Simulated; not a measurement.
# CO on a two-dimensional sheet of Si of the honeycomb type: a line through a two-coordinate scan, part 2 of 2

One line of a two-coordinate grid on CO on a two-dimensional sheet of Si of the honeycomb type (8 atoms of substrate and one adsorbate in a 2 × 2 cell): height of C9 above the plane of Si1 is varied, at tilt of the C9-O10 axis from the surface normal = 15°.

DFT PBE+D3(BJ), scalar-relativistic, plane waves, PAW.

## (7) Can this result be trusted?

This run ends as converged, with warnings (filled band counts differ across k points). It gives a largest force of 6.3 eV/Å, far from the sound run.

The suspect setting: hamiltonian.hubbard.sites is [{species: O, l: p, u_eff: 40.0}]. The U is far outside the few eV that correlated shells need; it reshapes the shell's occupations.

To undo it: delete hamiltonian.hubbard.sites.

| run | ending | energy change | gap (eV) | force (eV/Å) | cycles | time |
| --- | --- | --- | --- | --- | --- | --- |
| step 5 | converged | 0 | 0.08 | 1.93 | 9 | 40 s |
| altered | converged | +1.62 eV/atom (Hubbard term changed: no physical gain or loss) | 0.00 | 6.35 | 11 | 51 s |

Changing the Hubbard U moves the energy by +1.62 eV/atom, and the gap on the mesh closes (it was 0.08 eV) and the largest force goes from 1.93 to 6.35 eV/Å. The U term adds an energy of its own, so the shift says nothing about which run is better. Cost: 11 SCF cycles against 9.

## (8) Grid point (15°, 1.66 Å)

Input file input.yaml:

```yaml
crystal:
  lattice:
    - [7.6950509516, 0.0, 0.0]
    - [-3.8475254758, 6.6641096075, 0.0]
    - [0.0, 0.0, 18.4707979121]
  atoms:
    - { symbol: Si, position: [0.1666666667, 0.3333333333, 0.2420468208] }
    - { symbol: Si, position: [0.1666666667, 0.8333333333, 0.2420468208] }
    - { symbol: Si, position: [0.6666666667, 0.3333333333, 0.2420468208] }
    - { symbol: Si, position: [0.6666666667, 0.8333333333, 0.2420468208] }
    - { symbol: Si, position: [0.3333333333, 0.1666666667, 0.2165580512] }
    - { symbol: Si, position: [0.3333333333, 0.6666666667, 0.2165580512] }
    - { symbol: Si, position: [0.8333333333, 0.1666666667, 0.2165580512] }
    - { symbol: Si, position: [0.8333333333, 0.6666666667, 0.2165580512] }
    - { symbol: C, position: [0.75, 0.75, 0.331918412] }
    - { symbol: O, position: [0.7725258969, 0.7274741031, 0.3925803263] }
basis:
  ecutwfc: 420
kpoints:
  mp_grid: { grid: [6, 6, 1] }
hamiltonian:
  xc: pbe
  pseudopotentials: { kind: paw, paw: { folder: soft_1 } }
  dispersion: d3bj
scf:
  occupations: { method: gaussian, width: 0.1 }
output:
  forces: true
  eigenvalues: true
efield:
  axis: 3
  dipole_correction: true
  ramp_width: 0.04
```

Command:

```sh
$ dft run input.yaml --threads 1 --pin off --max-ram 3072MiB --backend cpu --events-out ev --progress --plain --runs-dir out
```

Log, cut to the lines that bear on the results:

```text
[...]
SCF converged after 9 iterations
Free energy (F): -5898.969512 eV
[...]
E sigma→0 (E₀):  -5898.964348 eV
Entropy (-TS):   -0.010328 eV (-1.033 meV/atom)
Fermi energy:    -2.609705 eV
Dipole field:    D = -0.005577 V/Å  (p = -0.029195 e·Å, saw-weighted, corrected)
Work function:   Φ+ = 4.7893 eV   Φ− = 4.6862 eV
Levels:          The Fermi level and band energies are counted from a zero that moves with the ramp; work functions are not
[...]
--- Forces (eV/Å), atoms counted from 1 ---
  atom   1  Si     0.02206633    -0.01274000     0.06128049
  atom   2  Si     0.17672663     0.15936171     0.03766856
  atom   3  Si    -0.04964798    -0.23273061     0.03766856
  atom   4  Si     0.16584169    -0.09574874     1.12004950
  atom   5  Si     0.03522878    -0.02033934    -0.05816733
  atom   6  Si    -0.45876975    -0.30336200    -0.22116116
  atom   7  Si     0.03333432     0.54898726    -0.22116116
  atom   8  Si     0.90827106    -0.52439054    -0.58420157
[...]
--- Band table (eV; the first three rows and the last of 13) ---
[...]
```

Wall time 43 s (1 thread of AMD EPYC 7R43 (Zen 3), shared host); peak memory 0.91 GiB.

This gives work function 4.79 eV (top face), 4.69 eV (bottom face); dipole along +c -0.029 e·Å per cell.

## (9) Grid point (15°, 1.92 Å)

input.yaml, as its differences from that of step 8:

```diff
@@ -14,4 +14,4 @@
     - { symbol: Si, position: [0.8333333333, 0.6666666667, 0.2165580512] }
-    - { symbol: C, position: [0.75, 0.75, 0.331918412] }
-    - { symbol: O, position: [0.7725258969, 0.7274741031, 0.3925803263] }
+    - { symbol: C, position: [0.75, 0.75, 0.3459946854] }
+    - { symbol: O, position: [0.7725258969, 0.7274741031, 0.4066565996] }
 basis:
```

Command:

```sh
$ dft run input.yaml --threads 1 --pin off --max-ram 3072MiB --backend cpu --events-out ev --progress --plain --runs-dir out
```

Log, cut to the lines that bear on the results:

```text
[...]
SCF converged after 9 iterations
Free energy (F): -5898.898983 eV
[...]
E sigma→0 (E₀):  -5898.896492 eV
Entropy (-TS):   -0.004982 eV (-0.498 meV/atom)
Fermi energy:    -2.461654 eV
Dipole field:    D = 0.008849 V/Å  (p = 0.046320 e·Å, saw-weighted, corrected)
Work function:   Φ+ = 4.5118 eV   Φ− = 4.6752 eV
Levels:          The Fermi level and band energies are counted from a zero that moves with the ramp; work functions are not
[...]
--- Forces (eV/Å), atoms counted from 1 ---
  atom   1  Si     0.06763604    -0.03904969     0.07426797
  atom   2  Si    -0.07562233     0.07768094     0.04775350
  atom   3  Si    -0.10508483     0.02665039     0.04775350
  atom   4  Si     0.06218917    -0.03590493     0.83856194
  atom   5  Si     0.01378123    -0.00795659    -0.02187717
  atom   6  Si    -0.18349737    -0.15890974    -0.17865861
  atom   7  Si     0.04587119     0.23836825    -0.17865861
  atom   8  Si     0.86015489    -0.49661066    -0.60983264
[...]
--- Band table (eV; the first three rows and the last of 13) ---
[...]
```

Wall time 39 s (1 thread of AMD EPYC 7R43 (Zen 3), shared host); peak memory 0.92 GiB.

From the log: work function 4.51 eV (top face), 4.68 eV (bottom face); gap on the mesh 0.16 eV, too small against the smearing to count; dipole along +c 0.046 e·Å per cell.

## (10) The run at (15°, 2.27 Å)

input.yaml, as its differences from that of step 9:

```diff
@@ -14,4 +14,4 @@
     - { symbol: Si, position: [0.8333333333, 0.6666666667, 0.2165580512] }
-    - { symbol: C, position: [0.75, 0.75, 0.3459946854] }
-    - { symbol: O, position: [0.7725258969, 0.7274741031, 0.4066565996] }
+    - { symbol: C, position: [0.75, 0.75, 0.3649435148] }
+    - { symbol: O, position: [0.7725258969, 0.7274741031, 0.4256054291] }
 basis:
```

Command:

```sh
$ dft run input.yaml --threads 1 --pin off --max-ram 3072MiB --backend cpu --events-out ev --progress --plain --runs-dir out
```

Log, cut to the lines that bear on the results:

```text
[...]
SCF converged after 10 iterations
Free energy (F): -5899.140977 eV
[...]
E sigma→0 (E₀):  -5899.140948 eV
Entropy (-TS):   -0.000057 eV (-0.006 meV/atom)
Fermi energy:    -2.400162 eV
Dipole field:    D = 0.015101 V/Å  (p = 0.079047 e·Å, saw-weighted, corrected)
Work function:   Φ+ = 4.3854 eV   Φ− = 4.6643 eV
Levels:          The Fermi level and band energies are counted from a zero that moves with the ramp; work functions are not
[...]
--- Forces (eV/Å), atoms counted from 1 ---
  atom   1  Si     0.04814527    -0.02779668     0.07946295
  atom   2  Si    -0.16146409    -0.00410654     0.02632914
  atom   3  Si    -0.07717568     0.14188527     0.02632914
  atom   4  Si    -0.26531766     0.15318122    -0.31020671
  atom   5  Si    -0.02416130     0.01394953     0.01769418
  atom   6  Si     0.04953273    -0.02020636    -0.10403819
  atom   7  Si     0.04226558    -0.03279342    -0.10403819
  atom   8  Si     0.48061639    -0.27748400    -0.56799047
[...]
--- Band table (eV; the first three rows and the last of 13) ---
[...]
```

Run time: 51 s. Hardware: 1 thread of AMD EPYC 7R43 (Zen 3), shared host; peak memory 0.93 GiB.

From the log: gap on the mesh 0.44 eV (a mesh can miss band crossings, so it may be none); dipole along +c 0.079 e·Å per cell.

## (11) Point (15°, 2.77 Å)

input.yaml, as its differences from that of step 10:

```diff
@@ -14,4 +14,4 @@
     - { symbol: Si, position: [0.8333333333, 0.6666666667, 0.2165580512] }
-    - { symbol: C, position: [0.75, 0.75, 0.3649435148] }
-    - { symbol: O, position: [0.7725258969, 0.7274741031, 0.4256054291] }
+    - { symbol: C, position: [0.75, 0.75, 0.3920132712] }
+    - { symbol: O, position: [0.7725258969, 0.7274741031, 0.4526751855] }
 basis:
```

Command:

```sh
$ dft run input.yaml --threads 1 --pin off --max-ram 3072MiB --backend cpu --events-out ev --progress --plain --runs-dir out
```

Log, cut to the lines that bear on the results:

```text
Warning: RAYON_NUM_THREADS=1 ignored (pool sized by the plan → 1); use --threads N
[...]
[... 5 set-up lines as earlier in the session ...]
[...]
Crystal: 10 atoms, lattice volume = 947.195 Å³
Basis set: ecut = 420 eV, 18439 PW (Γ), exchange–correlation on 108×108×250 points (8 copies of the dense FFT grid, shifted against one another)
Bands: 31, of which v1, the nominal top of the filled ones, is band 21 counted from 1 (20 counted from 0)
[... 2 set-up lines as earlier in the session ...]
k-points: 13 of 36 (time reversal used)
[...]
SCF converged after 10 iterations
Free energy (F): -5899.462076 eV
[...]
E sigma→0 (E₀):  -5899.460031 eV
Entropy (-TS):   -0.004092 eV (-0.409 meV/atom)
Fermi energy:    -2.429320 eV
Dipole field:    D = 0.009997 V/Å  (p = 0.052329 e·Å, saw-weighted, corrected)
Work function:   Φ+ = 4.4482 eV   Φ− = 4.6328 eV
Levels:          The Fermi level and band energies are counted from a zero that moves with the ramp; work functions are not
[...]
--- Forces (eV/Å), atoms counted from 1 ---
  atom   1  Si    -0.00317151     0.00183107     0.04000569
  atom   2  Si    -0.09381625    -0.00653778     0.01432556
  atom   3  Si    -0.04124624     0.08451614     0.01432556
  atom   4  Si    -0.10801070     0.06236000    -0.20223372
  atom   5  Si     0.00676396    -0.00390517     0.01912425
  atom   6  Si     0.07630605     0.00775974    -0.02823133
  atom   7  Si     0.03143289    -0.06996284    -0.02823133
  atom   8  Si     0.12922606    -0.07460870    -0.21293517
[...]
--- Band table (eV; the first three rows and the last of 13) ---
[...]
```

Wall time 43 s (1 thread of AMD EPYC 7R43 (Zen 3), shared host); peak memory 0.92 GiB.

Read from this run: work function 4.45 eV (top face), 4.63 eV (bottom face); gap on the mesh 0.13 eV, too small against the smearing to count; dipole along +c 0.052 e·Å per cell.

## (12) The line in numbers

The summary covers parts 1 to 2.

| height of C9 above the plane of Si1 (Å) | step | energy (eV) | slope (eV per Å) | band gap on the k-mesh (eV) | dipole moment (e·Å) |
| --- | --- | --- | --- | --- | --- |
| 1.22 | 3 | 1.32 | −5.9 | 0.14 | −0.13 |
| 1.44 | 5 | 0.58 | −1.4 | 0.08 | −0.09 |
| 1.66 | 8 | 0.49 | 0.2 | 0.00 | −0.03 |
| 1.92 | 9 | 0.56 | 0.0 | 0.16 | 0.05 |
| 2.27 | 10 | 0.32 | −0.9 | 0.44 | 0.08 |
| 2.77 | 11 | 0.00 | −0.4 | 0.13 | 0.05 |

Energies count from the lowest point of the line. Slopes come from the forces (and the stress, where the cell changes), not from differences of energies.

| run | outcome |
| --- | --- |
| step 4, run with xc_grid 3 (against step 3) | 0.0 meV/atom |
| step 6, run with hubbard.sites [{species: O, l: p, u_eff: 40.0}] (against step 5) | converged, 11 SCF cycles; not a sound result |

What this shows: The lowest point computed on the line is at 2.77 Å. The highest point computed, at 1.22 Å, lies 1.32 eV above the lowest. The gap on the mesh reads zero on part of the line; semilocal functionals close small gaps early. This is one cut through a surface in two coordinates; the map's lowest point lies off it. The gap on the mesh closes on part of the grid. Spin polarisation is off in the runs that give these values; a magnetic solution could lie lower.

Counted by bands, a gap of 0.03 eV stays open on the mesh in one run that reads as metallic: the smearing reaches across it.
